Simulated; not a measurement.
# SnO (puckered monolayer (GeS type), one sheet): maximally localised Wannier functions, part 3 of 4

Where do the localised orbitals of SnO (puckered monolayer (GeS type), one sheet) sit, how far are they spread, and how do the settings change that? Plan: PBE, anion s p, 4×4×1; PBE, anion s p, 6×6×1; PBE, anion p, 4×4×1; r2SCAN, anion s p, 4×4×1; r2SCAN, anion p, 4×4×1; PBE with spin-orbit coupling, anion s p, 4×4×1; PBE with spin-orbit coupling, cation s and anion p, disentangled, 4×4×1; PBE with spin-orbit coupling, anion p, 4×4×1 (level, trial orbitals, Wannier mesh).

Plane waves, PAW; one sheet in a cell with vacuum, so ε is a mean over the cell's height; no spin-orbit coupling unless a run is so named. Earlier steps stand in the parts before.

### Step 8. PBE with spin-orbit coupling, cation s and anion p, disentangled, 4×4×1

input.yaml reads:

```yaml
crystal:
  lattice:
    - [3.7870113391, 0.0, 0.0]
    - [0.0, 3.7588302967, 0.0]
    - [0.0, 0.0, 27.7045215992]
  atoms:
    - { symbol: Sn, position: [0.3, 0.0, 0.3851753447] }
    - { symbol: O, position: [0.3, 0.5, 0.3426403352] }
    - { symbol: Sn, position: [0.8, 0.5, 0.3006332852] }
    - { symbol: O, position: [-0.2, 0.0, 0.3431682947] }
  periodic: [true, true, false]
kpoints:
  mp_grid: { grid: [6, 6, 1] }
  band_path:
    path: [[0, 0, 0], [0.5, 0, 0], [0.5, 0.5, 0], [0, 0.5, 0], [0, 0, 0]]
    npoints: 10
hamiltonian:
  xc: pbe
scf:
  occupations: { method: fixed }
  n_extra_bands: 16
magnetization:
  noncollinear: true
  spin_orbit: true
output:
  forces: false
  stress: false
  eigenvalues: true
  wannier:
    kmesh: [4, 4, 1]
    projections: [{ species: Sn, l: s, shell: 5 }, { species: O, l: p, shell: 2 }]
    minimise: true
    write_hr: true
    conv_tol: 1.0e-08
    max_iter: 3000
    disentanglement: { window: [-15.49, 9.65], frozen_window: [-9.99, -1.55] }
```

Output:

```text
scf.n_extra_bands = 16 over 40 filled bands (N_el = 40.0): the run solves 56 bands
Engine: dft, x86_64-unknown-linux-gnu
Pseudopotentials: kind: paw_fr
Pseudopotential: Sn, paw_fr, valence charge 14, recommended cutoff 420 eV (normal), Sn.paw#standard-fr
Pseudopotential: O, paw_fr, valence charge 6, recommended cutoff 420 eV (normal), O.paw#standard-fr
Functional definition: PBE
  parameter kappa = 0.804
  parameter beta = 0.06672455060314922
  exchange = pbe_x(kappa = kappa, mu = beta*pi^2/3)
  correlation = pbe_c(beta = beta)
non-collinear run that drives no moment, with spin-orbit: no starting moment large enough to seed its density (crystal.atoms[].spin), no starting occupations that ask for one, no magnetisation constraint and no magnetic field, so the semilocal B_xc is pinned to zero
Crystal: 4 atoms, lattice volume = 394.366 Å³
Basis set: ecut = 420 eV, 7673 PW (Γ)
Bands: 56, of which v1, the nominal top of the filled ones, is band 40 counted from 1 (39 counted from 0)
Symmetry: 8 space group operations + 8 with time reversal
Magnetic group: BNS 59.406 (UNI 504), of the structure as read, at distance tolerance 7.3e-5 Å
k-points: 16 of 36
Projection manifold: j_resolved (fully-relativistic pseudo-atomic orbitals)
Non-local potential: Sn, projectors of the file, l = 0: 2, l = 1: 4, l = 2: 4, l = 3: 4
Non-local potential: O, projectors of the file, l = 0: 2, l = 1: 4, l = 2: 2
PAW form: soft (Blöchl's): semilocal exchange-correlation on the pseudo side does not see the compensation charge
PAW one-centre angular grid: Sn, 590 points (default); XC on 64 Gauss nodes
PAW one-centre angular grid: O, 110 points (default); XC on 64 Gauss nodes
Initial density: superposition of atomic densities (neutral atoms: chi_scale 0, normalization atom)
Initial wavefunctions: pseudopotential atomic-orbital guess
Functional: x = pbe(κ = 0.804, μ = 0.2195149727645171), c = pbe(β = 0.06672455060314922)
SCF iter   1: F=—  HF=-13191.495944 eV  |F-HF|=—  |Δ(HF+E_count)|=         —  Δρ=5.82e-2  dr2=1.59e1  dr2_m=0.00e0 (ungated)  ethr=3.10e-3  |M|=0.00e0 ∫|m|=0.00e0 μB  |m|>n=0.0e0 m-floor=0.0e0 τ_xc=0.0e0  β_m=0.30  ⟨swp⟩=6.2  Hψ=2215  notcnv=0  defer=192
preconditioner: auto → Resta (q_TF=auto, 1.863 Å⁻¹)  ε∞=1.3  [insulator: Δε(μ)=3.699 eV  Ē_g=20.095 eV  n_scr=44 (ndim 8)  ℏωp=11.8 eV  f_vac=0.752  ε∞_Penn≈1.3  vacuum switching on, ρ_ref=2.9e-2 e/Å³]
spin=Noncollinear: Resta preconditioning applied to the charge; magnetization (m_x, m_y, m_z) channels mix plain (no charge-response kernel on spin).
SCF iter   2: F=—  HF=-13187.605829 eV  |F-HF|=—  |Δ(HF+E_count)|=    3.89e0  Δρ=1.60e-2  dr2=6.82e-1  dr2_m=0.00e0 (ungated)  ethr=3.10e-3  |M|=0.00e0 ∫|m|=0.00e0 μB  |m|>n=0.0e0 m-floor=0.0e0 τ_xc=0.0e0  β_m=0.30  ⟨swp⟩=5.8  Hψ=1119  notcnv=0  defer=192
SCF iter   3: F=—  HF=-13187.509527 eV  |F-HF|=—  |Δ(HF+E_count)|=   9.63e-2  Δρ=1.05e-2  dr2=2.78e-1  dr2_m=0.00e0 (ungated)  ethr=1.70e-3  |M|=0.00e0 ∫|m|=0.00e0 μB  |m|>n=0.0e0 m-floor=0.0e0 τ_xc=0.0e0  β_m=0.55  ⟨swp⟩=2.1  Hψ=602  notcnv=0  defer=192
SCF iter   4: F=—  HF=-13187.481540 eV  |F-HF|=—  |Δ(HF+E_count)|=   2.80e-2  Δρ=2.27e-3  dr2=1.35e-2  dr2_m=0.00e0 (ungated)  ethr=6.94e-4  |M|=0.00e0 ∫|m|=0.00e0 μB  |m|>n=0.0e0 m-floor=0.0e0 τ_xc=0.0e0  β_m=0.61  ⟨swp⟩=2.8  Hψ=719  notcnv=0  defer=190
SCF iter   5: F=—  HF=-13187.482603 eV  |F-HF|=—  |Δ(HF+E_count)|=   1.06e-3  Δρ=4.03e-4  dr2=7.34e-4  dr2_m=0.00e0 (ungated)  ethr=3.36e-5  |M|=0.00e0 ∫|m|=0.00e0 μB  |m|>n=0.0e0 m-floor=0.0e0 τ_xc=0.0e0  β_m=0.65  ⟨swp⟩=3.6  Hψ=679  notcnv=0  defer=192
SCF iter   6: F=—  HF=-13187.482806 eV  |F-HF|=—  |Δ(HF+E_count)|=   2.03e-4  Δρ=1.18e-4  dr2=4.24e-5  dr2_m=0.00e0 (ungated)  ethr=1.84e-6  |M|=0.00e0 ∫|m|=0.00e0 μB  |m|>n=0.0e0 m-floor=0.0e0 τ_xc=0.0e0  β_m=0.77  ⟨swp⟩=3.0  Hψ=837  notcnv=0  defer=192
SCF iter   7: F=—  HF=-13187.482799 eV  |F-HF|=—  |Δ(HF+E_count)|=   7.34e-6  Δρ=2.77e-5  dr2=4.53e-6  dr2_m=0.00e0 (ungated)  ethr=1.06e-7  |M|=0.00e0 ∫|m|=0.00e0 μB  |m|>n=0.0e0 m-floor=0.0e0 τ_xc=0.0e0  β_m=0.74  ⟨swp⟩=2.8  Hψ=885  notcnv=0  defer=192
SCF iter   8: F=—  HF=-13187.482798 eV  |F-HF|=—  |Δ(HF+E_count)|=   1.39e-6  Δρ=5.57e-6  dr2=1.80e-7  dr2_m=0.00e0 (ungated)  ethr=1.13e-8  |M|=0.00e0 ∫|m|=0.00e0 μB  |m|>n=0.0e0 m-floor=0.0e0 τ_xc=0.0e0  β_m=0.87  ⟨swp⟩=2.8  Hψ=774  notcnv=0  defer=192
SCF iter   9: F=-13187.482798 eV  HF=-13187.482798 eV  |F-HF|=1.85e-9  |Δ(HF+E_count)|=   5.76e-8  Δρ=8.16e-7  dr2=2.69e-9  dr2_m=0.00e0 (ungated)  ethr=2.50e-10  |M|=0.00e0 ∫|m|=0.00e0 μB  |m|>n=0.0e0 m-floor=0.0e0 τ_xc=0.0e0  ⟨swp⟩=27.5  Hψ=4094  notcnv=0
SCF 1 converged in 9 iterations: F = -13187.482798 eV  dr2 = 2.69e-9
NSCF: frozen V_eff on 41 k-points
NSCF: frozen V_eff on 12 k-points
the Wannier pass solved 12 of the 16 points of its mesh, and has the states at the others by symmetry: states obtained by the crystal's operations at points that were solved too leave a residual of 2.55e-13 eV (read by the count's bands and the next), within 3.33e-5 eV
NSCF: frozen V_eff on 12 k-points
the Wannier pass solved 12 of the 16 points of its mesh, and has the states at the others by symmetry: states obtained by the crystal's operations at points that were solved too leave a residual of 3.01e-13 eV (read by the count's bands and the next), within 3.33e-5 eV
NSCF: frozen V_eff on 12 k-points
the Wannier pass solved 12 of the 16 points of its mesh, and has the states at the others by symmetry: states obtained by the crystal's operations at points that were solved too leave a residual of 5.85e-13 eV (read by the count's bands and the next), within 3.33e-5 eV
NSCF: frozen V_eff on 12 k-points
the Wannier pass solved 12 of the 16 points of its mesh, and has the states at the others by symmetry: states obtained by the crystal's operations at points that were solved too leave a residual of 3.64e-12 eV (read by the count's bands and the next), within 3.33e-5 eV
SCF converged after 9 iterations
Magnetization: |M| = 0.0000 μB,  M = (+0.0000, +0.0000, +0.0000) μB
Absolute magnetization: 0.0000 μB (∫|m|)
  site 0: m = (+0.0000, +0.0000, +0.0000) μB, |m| = 0.0000 μB  (R = 0.92 Å)
  site 1: m = (+0.0000, +0.0000, +0.0000) μB, |m| = 0.0000 μB  (R = 0.92 Å)
  site 2: m = (+0.0000, +0.0000, +0.0000) μB, |m| = 0.0000 μB  (R = 0.92 Å)
  site 3: m = (+0.0000, +0.0000, +0.0000) μB, |m| = 0.0000 μB  (R = 0.92 Å)
Free energy (F): -13187.482798 eV
Harris-Foulkes:  -13187.482798 eV  (|F-HF|=1.85e-9)
Internal energy: -13187.482798 eV  (E = F + TS)
E sigma→0 (E₀):  -13187.482798 eV
Fermi energy:    -5.490941 eV
--- Per-component energies (eV) ---
  E_band       = -747.672361
  E_kinetic    = 724.829033
  E_local      = -60322.720712  (includes V_loc(G=0)·N_el)
  E_nonlocal   = 32.390194
  E_hartree    = 29989.585818
  E_xc         = -913.428012
  E_vxc        = -380.472672  (∫ρ·V_xc dr)
  E_paw        = -8592.675131  (= ΣΔE_a)
  E_vpaw       = -780.874153  (= ΣTr[D̂ρ^β])
  E_aug_tail   = 0.004857  (compensation charges beyond the density's cutoff)
  E_ewald      = 25894.531155
  E_smearing   = -0.000000  (= −TS)
  E_closure    = 0.000000  (closes the sum)
  Σ components = -13187.482798   (vs F -13187.482798, Δ=0.00e0)
--- Band table (eV; the first three rows and the last of 16) ---
  k-point 0: bands = ["-26.4553", "-26.4553", "-26.2794", "-26.2794", "-26.2309", "-26.2309", "-26.1913", "-26.1913", "-25.4701", "-25.4701", "-25.2643", "-25.2643", "-25.2308", "-25.2308", "-25.1941", "-25.1941", "-25.1653", "-25.1653", "-25.1519", "-25.1519", "-24.4426", "-24.4426", "-21.7042", "-21.7042", "-12.5649", "-12.5649", "-10.4216", "-10.4216", "-10.3134", "-10.3134", "-9.1434", "-9.1434", "-7.6908", "-7.6908", "-7.3080", "-7.3080", "-7.2298", "-7.2298", "-5.5561", "-5.5561", "-2.2508", "-2.2508", "-2.2118", "-2.2118", "-0.2159 (-0.2374°)", "-0.2159 (-0.2374°)", "-0.0333 (-0.0934°)", "-0.0333 (-0.0934°)", "0.0580", "0.0580", "0.4839", "0.4839", "0.9124", "0.9124", "1.0071", "1.0071"]
  k-point 1: bands = ["-26.4511", "-26.4511", "-26.2770", "-26.2770", "-26.2328", "-26.2328", "-26.2096", "-26.2096", "-25.4844", "-25.4844", "-25.2739", "-25.2739", "-25.2425", "-25.2425", "-25.2297", "-25.2297", "-25.1674", "-25.1674", "-25.1574", "-25.1574", "-24.1727", "-24.1727", "-21.8400", "-21.8400", "-12.4882", "-12.4882", "-10.3532", "-10.3532", "-10.2010", "-10.2010", "-9.5379", "-9.5379", "-7.9760", "-7.9760", "-7.5183", "-7.5183", "-7.1991", "-7.1991", "-5.5120", "-5.5120", "-1.6794 (-1.6794°)", "-1.6794 (-1.6794°)", "-1.6337 (-1.6337°)", "-1.6337 (-1.6337°)", "-0.7817 (-0.7817°)", "-0.7817 (-0.7817°)", "0.1345 (0.1050°)", "0.1345 (0.1050°)", "0.3270 (0.2451°?)", "0.3270 (0.2451°?)", "0.4844", "0.4844", "0.7258", "0.7258", "1.2146", "1.2146"]
  k-point 2: bands = ["-26.4293", "-26.4293", "-26.3080", "-26.3080", "-26.2406", "-26.2406", "-26.2317", "-26.2317", "-25.4772", "-25.4772", "-25.3591", "-25.3591", "-25.2396", "-25.2396", "-25.2332", "-25.2332", "-25.1619", "-25.1619", "-25.1511", "-25.1511", "-23.5805", "-23.5805", "-22.2502", "-22.2502", "-12.2180", "-12.2180", "-10.5863", "-10.5863", "-10.0805", "-10.0805", "-9.7036", "-9.7036", "-8.5601", "-8.5601", "-8.1611", "-8.1611", "-6.7754", "-6.7754", "-5.5294", "-5.5294", "-1.9157", "-1.9157", "-1.5947", "-1.5947", "-0.4052 (-0.4052°)", "-0.4052 (-0.4052°)", "-0.0201 (-0.0201°)", "-0.0201 (-0.0201°)", "1.0314 (1.0085°)", "1.0314 (1.0085°)", "1.2180", "1.2180", "1.2664", "1.2664", "2.0903", "2.0903"]
  k-point 15: bands = ["-26.4044", "-26.4044", "-26.4044", "-26.4044", "-26.2258", "-26.2258", "-26.2258", "-26.2258", "-25.4414", "-25.4414", "-25.4414", "-25.4414", "-25.2229", "-25.2229", "-25.2229", "-25.2229", "-25.1324", "-25.1324", "-25.1324", "-25.1324", "-22.6126", "-22.6126", "-22.6126", "-22.6126", "-13.1866", "-13.1866", "-13.1866", "-13.1866", "-9.5539", "-9.5539", "-9.5539", "-9.5539", "-6.6036", "-6.6036", "-6.6036", "-6.6036", "-6.0914", "-6.0914", "-6.0914", "-6.0914", "-2.3132", "-2.3132", "-2.3132", "-2.3132", "-0.1693", "-0.1693", "-0.1693", "-0.1693", "1.0980", "1.0980", "1.0980", "1.0980", "2.2892", "2.2892", "2.2892", "2.2892"]
  ° read free of the cell's end (the report's vacuum.weakly_bound_levels)
  °? not known for the slab's own: over its row's bound_up_to_ev there, or no deeper under its free states than its continued_xc_part_ev in size
Wannier search: line search 1 of at most 3000: gauge-dependent spread (as the search counts it) 32.6269808 Å², largest recent change 1.3e1 Å² and fall left 1.5e0 Å² against conv_tol 1.0e-8 Å², 0 stops escaped
Wannier search: line search 100 of at most 3000: gauge-dependent spread (as the search counts it) 21.5654842 Å², largest recent change 6.7e-3 Å² and fall left 3.6e-2 Å² against conv_tol 1.0e-8 Å², 1 stop escaped
Wannier search: line search 200 of at most 3000: gauge-dependent spread (as the search counts it) 21.3697261 Å², largest recent change 4.5e-3 Å² and fall left 5.7e-2 Å² against conv_tol 1.0e-8 Å², 1 stop escaped
Wannier search: line search 300 of at most 3000: gauge-dependent spread (as the search counts it) 21.2141686 Å², largest recent change 2.3e-3 Å² and fall left 1.4e-2 Å² against conv_tol 1.0e-8 Å², 1 stop escaped
Wannier search: line search 400 of at most 3000: gauge-dependent spread (as the search counts it) 21.1137879 Å², largest recent change 3.4e-3 Å² and fall left 3.4e-2 Å² against conv_tol 1.0e-8 Å², 1 stop escaped
Wannier search: line search 500 of at most 3000: gauge-dependent spread (as the search counts it) 20.5626482 Å², largest recent change 8.2e-7 Å² and fall left 5.7e-8 Å² against conv_tol 1.0e-8 Å², 1 stop escaped
WARN: <dir> by an estimate from the overlaps, the levels of the selected subspace lie 0.267 eV from the frozen bands on average, midway between mesh points. Up to 0.02 eV counts as a good interpolation. More projections, another frozen window or a finer output.wannier.kmesh can bring them closer
WARN: <dir> 64 periodic images of 64 elements of H(R) lie 4.88e-4 to 1.95e-3 Å beyond their element's nearest image, near the 9.77e-4 Å window within which an element is shared among its images; whether they share it moves the interpolated H(k) by 4.5e-1 eV (Frobenius norm, root mean square over the Brillouin zone); at the model's own mesh points H(k) does not change
```

Run time: 34 s. Hardware: 1 × NVIDIA H100 80GB HBM3 with 2 threads of AMD EPYC 7R13 (Zen 3), shared host; peak host memory 1.9 GiB.

wannier.win, as written (k points left out):

```
! dft wannier90 interface
! projections by site (counted from 0) and shell: 0 5S, 2 5S, 1 2P, 3 2P
! states of the run's bands (counted from 1): 1-116
num_bands = 116
num_wann  = 16
num_iter  = 2000
conv_tol = 1e-8
conv_window = 5
dis_win_min = -15.49
dis_win_max = 9.65
dis_froz_min = -9.99
dis_froz_max = -1.55
dis_num_iter = 10000
guiding_centres = true
spinors = true
write_hr = true

begin unit_cell_cart
Ang
  3.7870113391  0.0  0.0
  0.0  3.7588302967  0.0
  0.0  0.0  27.7045215992
end unit_cell_cart

begin atoms_frac
Sn  0.3  0.0  0.3851753447
O  0.3  0.5  0.3426403352
Sn  0.8  0.5  0.3006332852
O  -0.2  0.0  0.3431682947
end atoms_frac

mp_grid = 4 4 1
```

The windows are typed on the program's own energy scale, on which the last band filled by count tops at -5.49 eV.

The head of wannier.spreads.toml:

```toml
omega_i_ang2 = 46.26843035299464
omega_d_ang2 = 1.3738772795160419
omega_od_ang2 = 19.188770335447852
omega_total_ang2 = 66.83107796795854
least_projectability = 6.298856477576487e-5
b_vectors_match_mmn = true
n_iter = 513
converged = true
rejected_fitted_steps = 17
dis_converged = true
dis_n_iter = 1495
dis_n_moved = 0
dis_level_miss = 0.2666251198200139
```

The functions (centres in Å, on-site energies from the top of the filled bands):

| n | x | y | z | spread (Å²) | on-site (eV) | nearest atoms | distance (Å) |
| --- | --- | --- | --- | --- | --- | --- | --- |
| 1 | 1.136 | 0.023 | 10.886 | 4.365 | -0.488 | Sn1 | 0.22 |
| 2 | 1.136 | 0.023 | 10.886 | 4.365 | -0.488 | Sn1 | 0.22 |
| 3 | 3.030 | 1.856 | 8.114 | 4.365 | -0.488 | Sn3 | 0.22 |
| 4 | 3.030 | 1.856 | 8.114 | 4.365 | -0.488 | Sn3 | 0.22 |
| 5 | 1.137 | 2.116 | 9.573 | 3.290 | -2.221 | O2 | 0.25 |
| 6 | 1.137 | 2.116 | 9.573 | 3.290 | -2.221 | O2 | 0.25 |
| 7 | 1.131 | 1.803 | 9.147 | 4.743 | -1.286 | O2 | 0.35 |
| 8 | 1.131 | 1.803 | 9.147 | 4.743 | -1.286 | O2 | 0.35 |
| 9 | 1.141 | 1.642 | 9.767 | 4.309 | -1.496 | O2 | 0.36 |
| 10 | 1.141 | 1.642 | 9.767 | 4.309 | -1.496 | O2 | 0.36 |
| 11 | -0.757 | -0.236 | 9.427 | 3.290 | -2.221 | O4 | 0.25 |
| 12 | -0.757 | -0.236 | 9.427 | 3.290 | -2.221 | O4 | 0.25 |
| 13 | -0.762 | 0.077 | 9.853 | 4.743 | -1.287 | O4 | 0.35 |
| 14 | -0.762 | 0.077 | 9.853 | 4.743 | -1.287 | O4 | 0.35 |
| 15 | -0.753 | 0.237 | 9.233 | 4.309 | -1.496 | O4 | 0.36 |
| 16 | -0.753 | 0.237 | 9.233 | 4.309 | -1.496 | O4 | 0.36 |

The largest hoppings ⟨m, 0|H|n, R⟩, one of each Hermitian pair (moduli):

| m | n | R | distance (Å) | |t| (eV) |
| --- | --- | --- | --- | --- |
| 15 | 15 | 0 1 0 | 3.76 | 0.744 |
| 16 | 16 | 0 1 0 | 3.76 | 0.744 |
| 10 | 10 | 0 1 0 | 3.76 | 0.744 |
| 9 | 9 | 0 1 0 | 3.76 | 0.744 |
| 7 | 10 | 0 0 0 | 0.64 | 0.728 |
| 8 | 9 | 0 0 0 | 0.64 | 0.728 |
| 14 | 16 | 0 0 0 | 0.64 | 0.727 |
| 13 | 15 | 0 0 0 | 0.64 | 0.727 |

Interpolated bands at the corners of the path, eV from the top of the filled bands (the lowest 8 left out):

| point | e9 | e10 | e11 | e12 | e13 | e14 | e15 | e16 |
| --- | --- | --- | --- | --- | --- | --- | --- | --- |
| Γ | -1.74 | -1.74 | -0.07 | -0.07 | 3.24 | 3.24 | 3.28 | 3.28 |
| X | -0.53 | -0.53 | -0.53 | -0.53 | 3.23 | 3.23 | 3.23 | 3.23 |
| S | -0.60 | -0.60 | -0.60 | -0.60 | 3.18 | 3.18 | 3.18 | 3.18 |
| Y | -0.51 | -0.51 | -0.51 | -0.51 | 3.22 | 3.22 | 3.22 | 3.22 |
| Γ | -1.74 | -1.74 | -0.07 | -0.07 | 3.24 | 3.24 | 3.28 | 3.28 |

Along the path each interpolated band stays within 0.59, 0.58, 0.33, 0.48, 0.66, 0.61, 0.28, 0.28, 0.64, 0.64, 0.24, 0.25 and so on, 1.14 at most for the rest, eV of the nearest computed level, from the lowest band up; bands outside the frozen window needn't match, and between the mesh's points a coarse mesh lets the others stray too.

Misses of an eV or more mean that the model does not follow those bands.

The least projectability is 0.00: some state is hardly reached by the trial orbitals.

(Continued in part 4 of 4.)
